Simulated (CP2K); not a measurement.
# CH4AlNOS (SMILES NC(=S)[O][AlH2]): GFN1-xTB

What is the vertical singlet–triplet gap of CH4AlNOS at GFN1-xTB? 

The results are computed with CP2K 2026.2.

6 further runs of the same task are left out: 1 that didn't finish, 5 set aside as unsound or not needed.

## 1. The system as given

CH4AlNOS: 9 atoms, total charge 0, spin state singlet. SMILES: `NC(=S)[O][AlH2]`. The shape comes from GFN2-xTB, which is rough for such elements, and wasn't checked as a minimum. This is one conformer, not always the lowest.

Bond lengths: N1–C2 1.344 Å, C2–S3 1.632 Å, C2–O4 1.333 Å, O4–Al5 1.663 Å, N1–H6 1.007 Å, N1–H7 1.005 Å, Al5–H8 1.527 Å, Al5–H9 1.532 Å. Angles: N1–C2–S3 122.4°, N1–C2–O4 114.7°, S3–C2–O4 122.9°, C2–O4–Al5 179.1°, C2–N1–H6 120.6°, C2–N1–H7 118.8°, O4–Al5–H8 120.8°, O4–Al5–H9 114.9°, H6–N1–H7 120.5°, H8–Al5–H9 124.3°.

## 2. Energy and forces at GFN1-xTB

mol.inp reads:

```
&GLOBAL
 PROJECT_NAME mol
 RUN_TYPE ENERGY_FORCE
 PRINT_LEVEL MEDIUM
&END

&FORCE_EVAL
 METHOD Quickstep
 &DFT
  &QS
   METHOD XTB
   EPS_DEFAULT 1.0E-10
   &XTB
    GFN_TYPE 1
    CHECK_ATOMIC_CHARGES F
   &END
  &END
  &POISSON
   PERIODIC NONE
   POISSON_SOLVER ANALYTIC
  &END
  &SCF
   SCF_GUESS ATOMIC
   EPS_SCF 1.0E-07
   MAX_SCF 30
   &OT
    MINIMIZER DIIS
    PRECONDITIONER FULL_ALL
   &END
   &OUTER_SCF
    EPS_SCF 1.0E-07
    MAX_SCF 10
   &END
  &END
  &PRINT
   &MOMENTS
    PERIODIC F
    REFERENCE COM
    MAX_MOMENT 1
   &END
   &MO_CUBES
    NLUMO 3
    NHOMO -1
    WRITE_CUBE F
   &END
   &HIRSHFELD OFF
   &END
  &END
 &END
 &SUBSYS
  &CELL
   ABC 12.3 12.3 11.1
   PERIODIC NONE
  &END
  &COORD
   N      0.892140     1.248800    -0.867400
   C      0.839770    -0.067480    -0.598900
   S      1.920500    -1.127890    -1.207660
   O     -0.163090    -0.434570     0.198180
   Al    -1.407210    -0.916430     1.190690
   H      0.205410     1.878720    -0.484640
   H      1.621170     1.592550    -1.467260
   H     -1.561870    -2.380590     1.596030
   H     -2.346810     0.206900     1.640970
  &END
  &TOPOLOGY
   &CENTER_COORDINATES
   &END
  &END
 &END
 &PRINT
  &FORCES ON
  &END
 &END
&END
```

Started as:

```
$ OMP_NUM_THREADS=1 cp2k.psmp -i mol.inp > mol.out 2>&1
```

Log:

```text
CP2K| version string:                                       CP2K version 2026.2
[...]
 GLOBAL| Method name                                                        CP2K
[...]
 GLOBAL| Run type                                                   ENERGY_FORCE
[...]
                             - Atoms:                                          9
[...]
                             - Spherical basis functions:                     38
[...]
 Number of electrons:                                                         28
[...]
     1 OT DIIS     0.15E+00    0.0     0.14351189       -16.9291809696 -1.69E+01
[...]
    20 OT DIIS     0.15E+00    0.0     0.00000010       -17.2039025749 -7.39E-13
  *** SCF run converged in    20 steps ***
[...]
 TB_DIPOLE| Moment [Debye]         -2.12243672       2.67792160       1.07620751
 TB_DIPOLE| Derivative [a.u.]       0.00000000       0.00000000       0.00000000
[...]
 ENERGY| Total FORCE_EVAL ( QS ) energy [hartree]            -17.203902574863740
 FORCES| Atomic forces [hartree/bohr]
 FORCES|   Atom     x               y               z               |f|
 FORCES|      1  2.04961586E-04  1.25692528E-02 -2.13494538E-03   1.27509262E-02
 FORCES|      2  7.21209039E-03 -1.03399307E-02 -3.85049595E-03   1.31816059E-02
 FORCES|      3  1.95927127E-03 -6.30527967E-04 -1.21769187E-03   2.39146041E-03
 FORCES|      4 -3.72082625E-04  6.05049395E-03 -6.35814396E-04   6.09517699E-03
 FORCES|      5 -1.66646223E-02 -6.20550221E-03  1.31855225E-02   2.21376579E-02
 FORCES|      6  1.89872205E-03 -2.36936951E-03 -9.72644853E-04   3.18827466E-03
 FORCES|      7 -1.62705495E-03 -8.97799070E-04  1.31249249E-03   2.27507967E-03
 FORCES|      8  4.14759976E-03  2.44877592E-03 -3.46405439E-03   5.93285430E-03
 FORCES|      9  3.24111483E-03 -6.25393196E-04 -2.22236817E-03   3.97930425E-03
 FORCES| Sum    -2.82326246E-16 -1.90819582E-17  1.51354623E-16
 FORCES| Total atomic force                                       3.20905675E-16
[...]
```

Wall time 0.46 s (1 thread of Arm Neoverse V2, shared host).

## 3. The triplet, same level

mol.inp reads:

```
&GLOBAL
    PROJECT_NAME mol
    RUN_TYPE ENERGY_FORCE
    PRINT_LEVEL MEDIUM
&END
&FORCE_EVAL
    METHOD QUICKSTEP
    &DFT
        MULTIPLICITY 3
        LSD T
        &QS
            METHOD XTB
            EPS_DEFAULT 1.0E-10
            &XTB
                GFN_TYPE 1
                CHECK_ATOMIC_CHARGES F
            &END
        &END
        &POISSON
            PERIODIC NONE
            POISSON_SOLVER ANALYTIC
        &END
        &SCF
            SCF_GUESS ATOMIC
            EPS_SCF 1.0E-07
            MAX_SCF 150
            ADDED_MOS 8
            &DIAGONALIZATION
                ALGORITHM STANDARD
            &END
            &MIXING
                METHOD DIRECT_P_MIXING
                ALPHA 0.4
            &END
        &END
        &PRINT
            &MOMENTS
                PERIODIC F
                REFERENCE COM
                MAX_MOMENT 1
            &END
            &MO ON
                ENERGIES T
                OCCUPATION_NUMBERS T
                NDIGITS 6
                &EACH
                    QS_SCF 0
                &END
                ADD_LAST NUMERIC
            &END
            &HIRSHFELD OFF
            &END
        &END
    &END
    &SUBSYS
        &CELL
            ABC 12.3 12.3 11.1
            PERIODIC NONE
        &END
        &COORD
            N      0.892140     1.248800    -0.867400
            C      0.839770    -0.067480    -0.598900
            S      1.920500    -1.127890    -1.207660
            O     -0.163090    -0.434570     0.198180
            Al    -1.407210    -0.916430     1.190690
            H      0.205410     1.878720    -0.484640
            H      1.621170     1.592550    -1.467260
            H     -1.561870    -2.380590     1.596030
            H     -2.346810     0.206900     1.640970
        &END
        &TOPOLOGY
            &CENTER_COORDINATES
            &END
        &END
    &END
    &PRINT
        &FORCES ON
        &END
    &END
&END
```

Started as:

```
$ OMP_NUM_THREADS=1 cp2k.psmp -i mol.inp > mol.out 2>&1
```

Log:

```text
CP2K| version string:                                       CP2K version 2026.2
[...]
 GLOBAL| Method name                                                        CP2K
[...]
 GLOBAL| Run type                                                   ENERGY_FORCE
[...]
                             - Atoms:                                          9
[...]
                             - Spherical basis functions:                     38
[...]
 Number of electrons:                                                         15
[...]
     1 P_Mix/Diag. 0.40E+00    0.0     0.74024995       -16.9249663575 -1.69E+01
[...]
    17 DIIS/Diag.  0.44E-07    0.0     0.00000005       -17.0631896235 -4.97E-14
  *** SCF run converged in    17 steps ***
[...]
 TB_DIPOLE| Moment [Debye]         -0.59552018       1.35120438       0.18609111
 TB_DIPOLE| Derivative [a.u.]       0.00000000       0.00000000       0.00000000
[...]
 ENERGY| Total FORCE_EVAL ( QS ) energy [hartree]            -17.063189623543323
 FORCES| Atomic forces [hartree/bohr]
 FORCES|   Atom     x               y               z               |f|
 FORCES|      1  1.03123253E-02  6.03944001E-02 -1.75893145E-02   6.37433259E-02
 FORCES|      2 -2.15788460E-02  4.69891315E-03  1.51515123E-02   2.67823581E-02
 FORCES|      3  3.95082956E-02 -4.25862469E-02 -2.16866753E-02   6.20064975E-02
 FORCES|      4 -2.22408643E-02 -1.57956414E-02  1.90291493E-02   3.32605901E-02
 FORCES|      5 -1.32190529E-02 -4.29479343E-03  1.02898302E-02   1.72936178E-02
 FORCES|      6  2.89893975E-03 -5.31411700E-03 -1.49074471E-03   6.23426106E-03
 FORCES|      7 -2.91313465E-03  1.40664670E-03  1.76118860E-03   3.68331287E-03
 FORCES|      8  3.77904252E-03  2.20212685E-03 -3.16833820E-03   5.40082327E-03
 FORCES|      9  3.45329478E-03 -7.11288065E-04 -2.29660770E-03   4.20780019E-03
 FORCES| Sum    -2.09901541E-16 -5.55111512E-17 -7.67615138E-17
 FORCES| Total atomic force                                       2.30287808E-16
[...]
```

Wall time 0.38 s (1 thread of Arm Neoverse V2, shared host).

## 4. Outcome

At GFN1-xTB:

| quantity | value |
| --- | --- |
| singlet: total energy | -17.20390 Eh |
| singlet: dipole moment (from atomic charges alone) | 3.58 D |
| singlet: HOMO energy | -9.69 eV |
| singlet: dispersion energy | -7.97 kJ/mol |
| singlet: largest force on an atom | 1.138 eV/Å |
| triplet: total energy | -17.06319 Eh |
| triplet: dipole moment (from atomic charges alone) | 1.49 D |
| triplet: HOMO energy (highest over α and β) | -6.26 eV |
| triplet: dispersion energy | -7.97 kJ/mol |
| triplet: largest force on an atom | 3.278 eV/Å |
| vertical energy of the triplet above the singlet | 3.829 eV |

What this shows: The method runs without spin polarisation, so open shells lack the exchange term that lowers high spin: such gaps come out too high and can have the wrong sign. The largest force (singlet) is 1.14 eV/Å: the shape isn't a stationary point for this species at this level. At this shape the triplet lies 3.83 eV (369 kJ/mol) above the singlet. The dipole (singlet) comes from point charges on the atoms alone, without atomic dipoles, so it is partial. The dipole (triplet) comes from point charges on the atoms alone, without atomic dipoles, so it is partial.
